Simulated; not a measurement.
# Shell filling in a jellium sphere with rs = 2.34 bohr, N = 15 to 18

Which level does each new electron take in a jellium sphere with rs = 2.34 bohr, and at which counts is the cluster hardest to charge further? Each count tries a few candidate levels and keeps the lowest. The background charge grows with the count, so each cluster is neutral; its cation and anion are computed too.

Program: a radial solver, version 2. Model: non-relativistic spin-polarised Kohn-Sham, r2SCAN, spherically averaged shells. All values are calculated.

## 1. The model

| Quantity | Value |
| --- | --- |
| well | a jellium sphere with rs = 2.34 bohr |
| functional | r2SCAN |
| levels | named by radial order: 1s, 1p, 1d, 2s, 1f and so on |
| units | hartree and bohr; summary energies in eV |
| configuration carried in | 1s2 1p6 1d(up 5, down 0) 2s(up 1, down 0) (N = 14, energy -0.438807) |

The runs follow, count by count.

## 2. 15 electrons

Next run: add 1d down. The run's settings:

```ini
kind = jellium
xc = R2SCAN
rs = 2.34  # bohr
electrons = 15
background = 15  # e
configuration = 1s2 1p6 1d(up 5, down 1) 2s(up 1, down 0)
```

Launch:

```sh
$ python run_model.py task.json out
```

task.json names the series; the program runs every candidate in turn, and a move starts from the lowest state found so far. In the records, mag is the spin moment and err the last SCF error.

From the run's result record (rounded, not every field):

```text
{
  "status": "converged",
  "energy_total [hartree]": -0.459920284,
  "energy_kinetic [hartree]": 2.469204,
  "energy_external [hartree]": -44.7189,
  "energy_hartree [hartree]": 21.4793,
  "energy_xc [hartree]": -3.082608,
  "energy_background [hartree]": 23.39308,
  "orbitals [level, occupation, hartree, mean radius in bohr]": [
    ["1s up", 1, -0.38637, 3.62728],
    ["1p up", 3, -0.281711, 4.5576],
    ["1d up", 5, -0.16363, 5.27406],
    ["2s up", 1, -0.142002, 4.85375],
    ["1s down", 1, -0.355546, 3.64164],
    ["1p down", 3, -0.249173, 4.3863],
    ["1d down", 1, -0.119635, 5.2151]
  ],
  "r2_mean [bohr^2]": 24.73455,
  "mag [bohr magneton]": 5,
  "err": 2.6e-07,
  "spill_out [electrons]": 3.539083
}
```

Next run: add 2s down (1s2 1p6 1d(up 5, down 0) 2s2): the run did not converge.

Next run: add 1f up. Changed: configuration = 1s2 1p6 1d(up 5, down 0) 2s(up 1, down 0) 1f(up 1, down 0).

Result:

```text
{
  "status": "converged",
  "energy_total [hartree]": -0.387643128,
  "energy_kinetic [hartree]": 2.554969,
  "energy_external [hartree]": -44.58825,
  "energy_hartree [hartree]": 21.36346,
  "energy_xc [hartree]": -3.110906,
  "energy_background [hartree]": 23.39308,
  "orbitals [level, occupation, hartree, mean radius in bohr]": [
    ["1s up", 1, -0.396369, 3.68405],
    ["1p up", 3, -0.295156, 4.56731],
    ["1d up", 5, -0.177587, 5.24629],
    ["2s up", 1, -0.150547, 4.76],
    ["1f up", 1, -0.0493455, 6.13597],
    ["1s down", 1, -0.359776, 3.54137],
    ["1p down", 3, -0.246766, 4.29553]
  ],
  "r2_mean [bohr^2]": 25.1259,
  "mag [bohr magneton]": 7,
  "err": 6.4e-07,
  "spill_out [electrons]": 3.643872
}
```

Next run: move 2s up to 1d down (1s2 1p6 1d(up 5, down 2)): the run did not converge.

The cation, at the same background. Changed: electrons = 14, configuration = 1s2 1p6 1d(up 5, down 0) 2s(up 1, down 0).

Result:

```text
{
  "status": "converged",
  "energy_total [hartree]": -0.276395569,
  "energy_kinetic [hartree]": 2.396763,
  "energy_external [hartree]": -42.46164,
  "energy_hartree [hartree]": 19.34326,
  "energy_xc [hartree]": -2.947867,
  "energy_background [hartree]": 23.39308,
  "orbitals [level, occupation, hartree, mean radius in bohr]": [
    ["1s up", 1, -0.535547, 3.65265],
    ["1p up", 3, -0.432446, 4.49217],
    ["1d up", 5, -0.310788, 5.11203],
    ["2s up", 1, -0.278098, 4.52481],
    ["1s down", 1, -0.496875, 3.56319],
    ["1p down", 3, -0.385445, 4.27935]
  ],
  "r2_mean [bohr^2]": 23.00245,
  "mag [bohr magneton]": 6,
  "err": 4e-07,
  "spill_out [electrons]": 2.810088
}
```

The anion, at the same background (1s2 1p6 1d(up 5, down 2) 2s(up 1, down 0)): an occupied level came out unbound, so its energy isn't used.

| candidate | configuration | above the lowest (eV) |
| --- | --- | --- |
| add 1d down | 1s2 1p6 1d(up 5, down 1) 2s(up 1, down 0) | lowest |
| add 2s down | 1s2 1p6 1d(up 5, down 0) 2s2 | not converged |
| add 1f up | 1s2 1p6 1d(up 5, down 0) 2s(up 1, down 0) 1f(up 1, down 0) | 1.97 |
| move 2s up to 1d down | 1s2 1p6 1d(up 5, down 2) | not converged |

Kept: 1s2 1p6 1d(up 5, down 1) 2s(up 1, down 0).

## 3. 16 electrons

Next run: add 1d down. The run's settings:

```ini
kind = jellium
xc = R2SCAN
rs = 2.34  # bohr
electrons = 16
background = 16  # e
configuration = 1s2 1p6 1d(up 5, down 2) 2s(up 1, down 0)
```

From the run's result record (rounded, not every field):

```text
{
  "status": "converged",
  "energy_total [hartree]": -0.501039225,
  "energy_kinetic [hartree]": 2.629195,
  "energy_external [hartree]": -49.92329,
  "energy_hartree [hartree]": 24.02813,
  "energy_xc [hartree]": -3.284738,
  "energy_background [hartree]": 26.04966,
  "orbitals [level, occupation, hartree, mean radius in bohr]": [
    ["1s up", 1, -0.387923, 3.62501],
    ["1p up", 3, -0.282966, 4.59345],
    ["1d up", 5, -0.166705, 5.32072],
    ["2s up", 1, -0.148199, 4.8704],
    ["1s down", 1, -0.360688, 3.73949],
    ["1p down", 3, -0.260317, 4.4682],
    ["1d down", 2, -0.13588, 5.25698]
  ],
  "r2_mean [bohr^2]": 25.49901,
  "mag [bohr magneton]": 4,
  "err": 5.1e-07,
  "spill_out [electrons]": 3.649916
}
```

Next run: add 2s down. Changed: configuration = 1s2 1p6 1d(up 5, down 1) 2s2.

Result:

```text
{
  "status": "converged",
  "energy_total [hartree]": -0.469269959,
  "energy_kinetic [hartree]": 2.592406,
  "energy_external [hartree]": -49.77353,
  "energy_hartree [hartree]": 23.90928,
  "energy_xc [hartree]": -3.247083,
  "energy_background [hartree]": 26.04966,
  "orbitals [level, occupation, hartree, mean radius in bohr]": [
    ["1s up", 1, -0.387534, 3.83723],
    ["1p up", 3, -0.29361, 4.60133],
    ["1d up", 5, -0.177622, 5.27085],
    ["2s up", 1, -0.134024, 4.99992],
    ["1s down", 1, -0.371909, 3.64295],
    ["1p down", 3, -0.264736, 4.52518],
    ["1d down", 1, -0.141497, 5.34259],
    ["2s down", 1, -0.116603, 5.27678]
  ],
  "r2_mean [bohr^2]": 25.96228,
  "mag [bohr magneton]": 4,
  "err": 7e-07,
  "spill_out [electrons]": 3.854634
}
```

Next run: add 1f up. Changed: configuration = 1s2 1p6 1d(up 5, down 1) 2s(up 1, down 0) 1f(up 1, down 0).

Result:

```text
{
  "status": "converged",
  "energy_total [hartree]": -0.416252933,
  "energy_kinetic [hartree]": 2.713401,
  "energy_external [hartree]": -49.78983,
  "energy_hartree [hartree]": 23.90883,
  "energy_xc [hartree]": -3.298313,
  "energy_background [hartree]": 26.04966,
  "orbitals [level, occupation, hartree, mean radius in bohr]": [
    ["1s up", 1, -0.397444, 3.67773],
    ["1p up", 3, -0.295771, 4.60638],
    ["1d up", 5, -0.180286, 5.29853],
    ["2s up", 1, -0.15736, 4.78114],
    ["1f up", 1, -0.0546189, 6.14664],
    ["1s down", 1, -0.366537, 3.64718],
    ["1p down", 3, -0.260104, 4.38935],
    ["1d down", 1, -0.130083, 5.19832]
  ],
  "r2_mean [bohr^2]": 25.85367,
  "mag [bohr magneton]": 6,
  "err": 2.9e-07,
  "spill_out [electrons]": 3.754115
}
```

Next run: move 2s up to 1d down. Changed: configuration = 1s2 1p6 1d(up 5, down 3).

Result:

```text
{
  "status": "converged",
  "energy_total [hartree]": -0.496028125,
  "energy_kinetic [hartree]": 2.643302,
  "energy_external [hartree]": -49.99876,
  "energy_hartree [hartree]": 24.09265,
  "energy_xc [hartree]": -3.282885,
  "energy_background [hartree]": 26.04966,
  "orbitals [level, occupation, hartree, mean radius in bohr]": [
    ["1s up", 1, -0.377659, 3.67465],
    ["1p up", 3, -0.275404, 4.5361],
    ["1d up", 5, -0.156323, 5.28406],
    ["1s down", 1, -0.376164, 3.50288],
    ["1p down", 3, -0.262281, 4.46962],
    ["1d down", 3, -0.138554, 5.30132]
  ],
  "r2_mean [bohr^2]": 25.28485,
  "mag [bohr magneton]": 2,
  "err": 8.1e-07,
  "spill_out [electrons]": 3.501047
}
```

The cation, at the same background. Changed: electrons = 15, configuration = 1s2 1p6 1d(up 5, down 1) 2s(up 1, down 0).

Result:

```text
{
  "status": "converged",
  "energy_total [hartree]": -0.299988267,
  "energy_kinetic [hartree]": 2.559393,
  "energy_external [hartree]": -47.54293,
  "energy_hartree [hartree]": 21.76841,
  "energy_xc [hartree]": -3.134511,
  "energy_background [hartree]": 26.04966,
  "orbitals [level, occupation, hartree, mean radius in bohr]": [
    ["1s up", 1, -0.535215, 3.64654],
    ["1p up", 3, -0.431612, 4.53177],
    ["1d up", 5, -0.312164, 5.16886],
    ["2s up", 1, -0.284251, 4.57047],
    ["1s down", 1, -0.502749, 3.67187],
    ["1p down", 3, -0.398005, 4.37395],
    ["1d down", 1, -0.267054, 5.09756]
  ],
  "r2_mean [bohr^2]": 23.86997,
  "mag [bohr magneton]": 5,
  "err": 8e-07,
  "spill_out [electrons]": 2.933369
}
```

The anion, at the same background. Changed: electrons = 17, configuration = 1s2 1p6 1d(up 5, down 3) 2s(up 1, down 0).

Result:

```text
{
  "status": "converged",
  "energy_total [hartree]": -0.574050088,
  "energy_kinetic [hartree]": 2.672936,
  "energy_external [hartree]": -52.1339,
  "energy_hartree [hartree]": 26.26324,
  "energy_xc [hartree]": -3.425988,
  "energy_background [hartree]": 26.04966,
  "orbitals [level, occupation, hartree, mean radius in bohr]": [
    ["1s up", 1, -0.251299, 3.59646],
    ["1p up", 3, -0.144588, 4.64997],
    ["1d up", 5, -0.031221, 5.50767],
    ["2s up", 1, -0.0215893, 5.28036],
    ["1s down", 1, -0.228087, 3.78528],
    ["1p down", 3, -0.130669, 4.55055],
    ["1d down", 3, -0.0116982, 5.44007]
  ],
  "r2_mean [bohr^2]": 27.49196,
  "mag [bohr magneton]": 3,
  "err": 3e-07,
  "spill_out [electrons]": 4.468409
}
```

| candidate | configuration | above the lowest (eV) |
| --- | --- | --- |
| add 1d down | 1s2 1p6 1d(up 5, down 2) 2s(up 1, down 0) | lowest |
| add 2s down | 1s2 1p6 1d(up 5, down 1) 2s2 | 0.864 |
| add 1f up | 1s2 1p6 1d(up 5, down 1) 2s(up 1, down 0) 1f(up 1, down 0) | 2.31 |
| move 2s up to 1d down | 1s2 1p6 1d(up 5, down 3) | 0.136 |

The series goes on from 1s2 1p6 1d(up 5, down 2) 2s(up 1, down 0).

From the same record, its empty bound levels (hartree) and its density (bohr, e/bohr³):

```text
empty: [["1f up", -0.041871], ["2p up", -0.030827], ["2s down", -0.092641], ["1f down", -0.0098299]]
r: [0.202, 0.7095, 1.217, 1.725, 2.232, 2.74, 3.247, 3.755, 4.262, 4.77, 5.278, 5.785, 6.293, 6.8, 7.308, 7.815, 8.323, 8.83, 9.338, 9.846]
n: [0.01887, 0.01852, 0.01806, 0.01789, 0.01819, 0.01877, 0.01925, 0.01901, 0.01751, 0.01468, 0.01105, 0.007463, 0.004607, 0.002678, 0.001493, 0.0008092, 0.000429, 0.0002245, 0.0001163, 6.001e-05]
```

## 4. Electron number 17

Next run: add 1d down. The run's settings:

```ini
kind = jellium
xc = R2SCAN
rs = 2.34  # bohr
electrons = 17
background = 17  # e
configuration = 1s2 1p6 1d(up 5, down 3) 2s(up 1, down 0)
```

From the run's result record (rounded, not every field):

```text
{
  "status": "converged",
  "energy_total [hartree]": -0.558504725,
  "energy_kinetic [hartree]": 2.784584,
  "energy_external [hartree]": -55.3676,
  "energy_hartree [hartree]": 26.70292,
  "energy_xc [hartree]": -3.497721,
  "energy_background [hartree]": 28.81931,
  "orbitals [level, occupation, hartree, mean radius in bohr]": [
    ["1s up", 1, -0.388601, 3.6261],
    ["1p up", 3, -0.283527, 4.63129],
    ["1d up", 5, -0.169052, 5.36956],
    ["2s up", 1, -0.153418, 4.89285],
    ["1s down", 1, -0.364132, 3.8286],
    ["1p down", 3, -0.268897, 4.54502],
    ["1d down", 3, -0.149015, 5.29886]
  ],
  "r2_mean [bohr^2]": 26.23226,
  "mag [bohr magneton]": 3,
  "err": 6.4e-07,
  "spill_out [electrons]": 3.74893
}
```

Next run: add 2s down. Changed: configuration = 1s2 1p6 1d(up 5, down 2) 2s2.

Result:

```text
{
  "status": "converged",
  "energy_total [hartree]": -0.523475334,
  "energy_kinetic [hartree]": 2.74971,
  "energy_external [hartree]": -55.22454,
  "energy_hartree [hartree]": 26.5884,
  "energy_xc [hartree]": -3.456361,
  "energy_background [hartree]": 28.81931,
  "orbitals [level, occupation, hartree, mean radius in bohr]": [
    ["1s up", 1, -0.386142, 3.85991],
    ["1p up", 3, -0.293107, 4.64585],
    ["1d up", 5, -0.179252, 5.32311],
    ["2s up", 1, -0.137846, 5.01274],
    ["1s down", 1, -0.374989, 3.72424],
    ["1p down", 3, -0.273085, 4.59779],
    ["1d down", 2, -0.154621, 5.36968],
    ["2s down", 1, -0.126112, 5.17707]
  ],
  "r2_mean [bohr^2]": 26.62921,
  "mag [bohr magneton]": 3,
  "err": 1.8e-07,
  "spill_out [electrons]": 3.951315
}
```

Next run: add 1f up. Changed: configuration = 1s2 1p6 1d(up 5, down 2) 2s(up 1, down 0) 1f(up 1, down 0).

Result:

```text
{
  "status": "converged",
  "energy_total [hartree]": -0.464175799,
  "energy_kinetic [hartree]": 2.867,
  "energy_external [hartree]": -55.23112,
  "energy_hartree [hartree]": 26.57999,
  "energy_xc [hartree]": -3.499363,
  "energy_background [hartree]": 28.81931,
  "orbitals [level, occupation, hartree, mean radius in bohr]": [
    ["1s up", 1, -0.397713, 3.67498],
    ["1p up", 3, -0.295768, 4.6461],
    ["1d up", 5, -0.182274, 5.35166],
    ["2s up", 1, -0.162929, 4.8106],
    ["1f up", 1, -0.0591295, 6.17246],
    ["1s down", 1, -0.370586, 3.74191],
    ["1p down", 3, -0.269992, 4.47157],
    ["1d down", 2, -0.145188, 5.24935]
  ],
  "r2_mean [bohr^2]": 26.56097,
  "mag [bohr magneton]": 5,
  "err": 4.8e-07,
  "spill_out [electrons]": 3.852622
}
```

Next run: move 2s up to 1d down (1s2 1p6 1d(up 5, down 4)): the run did not converge.

The cation, at the same background. Changed: electrons = 16, configuration = 1s2 1p6 1d(up 5, down 2) 2s(up 1, down 0).

Result:

```text
{
  "status": "converged",
  "energy_total [hartree]": -0.343781442,
  "energy_kinetic [hartree]": 2.717451,
  "energy_external [hartree]": -52.86755,
  "energy_hartree [hartree]": 24.32274,
  "energy_xc [hartree]": -3.335729,
  "energy_background [hartree]": 28.81931,
  "orbitals [level, occupation, hartree, mean radius in bohr]": [
    ["1s up", 1, -0.534077, 3.64478],
    ["1p up", 3, -0.430194, 4.57208],
    ["1d up", 5, -0.312814, 5.22555],
    ["2s up", 1, -0.288973, 4.61759],
    ["1s down", 1, -0.505683, 3.76831],
    ["1p down", 3, -0.406816, 4.45788],
    ["1d down", 2, -0.281344, 5.15766]
  ],
  "r2_mean [bohr^2]": 24.69093,
  "mag [bohr magneton]": 4,
  "err": 7.8e-07,
  "spill_out [electrons]": 3.043818
}
```

The anion, at the same background. Changed: electrons = 18, configuration = 1s2 1p6 1d(up 5, down 4) 2s(up 1, down 0).

Result:

```text
{
  "status": "converged",
  "energy_total [hartree]": -0.644134896,
  "energy_kinetic [hartree]": 2.827295,
  "energy_external [hartree]": -57.7031,
  "energy_hartree [hartree]": 29.06184,
  "energy_xc [hartree]": -3.649479,
  "energy_background [hartree]": 28.81931,
  "orbitals [level, occupation, hartree, mean radius in bohr]": [
    ["1s up", 1, -0.252853, 3.60063],
    ["1p up", 3, -0.146212, 4.68637],
    ["1d up", 5, -0.0344234, 5.54631],
    ["2s up", 1, -0.0266602, 5.26403],
    ["1s down", 1, -0.231684, 3.87016],
    ["1p down", 3, -0.138899, 4.62165],
    ["1d down", 4, -0.0237317, 5.45995]
  ],
  "r2_mean [bohr^2]": 28.08966,
  "mag [bohr magneton]": 2,
  "err": 6e-07,
  "spill_out [electrons]": 4.553409
}
```

| candidate | configuration | above the lowest (eV) |
| --- | --- | --- |
| add 1d down | 1s2 1p6 1d(up 5, down 3) 2s(up 1, down 0) | lowest |
| add 2s down | 1s2 1p6 1d(up 5, down 2) 2s2 | 0.953 |
| add 1f up | 1s2 1p6 1d(up 5, down 2) 2s(up 1, down 0) 1f(up 1, down 0) | 2.57 |
| move 2s up to 1d down | 1s2 1p6 1d(up 5, down 4) | not converged |

Kept: 1s2 1p6 1d(up 5, down 3) 2s(up 1, down 0).

[end of part 1 of 2]
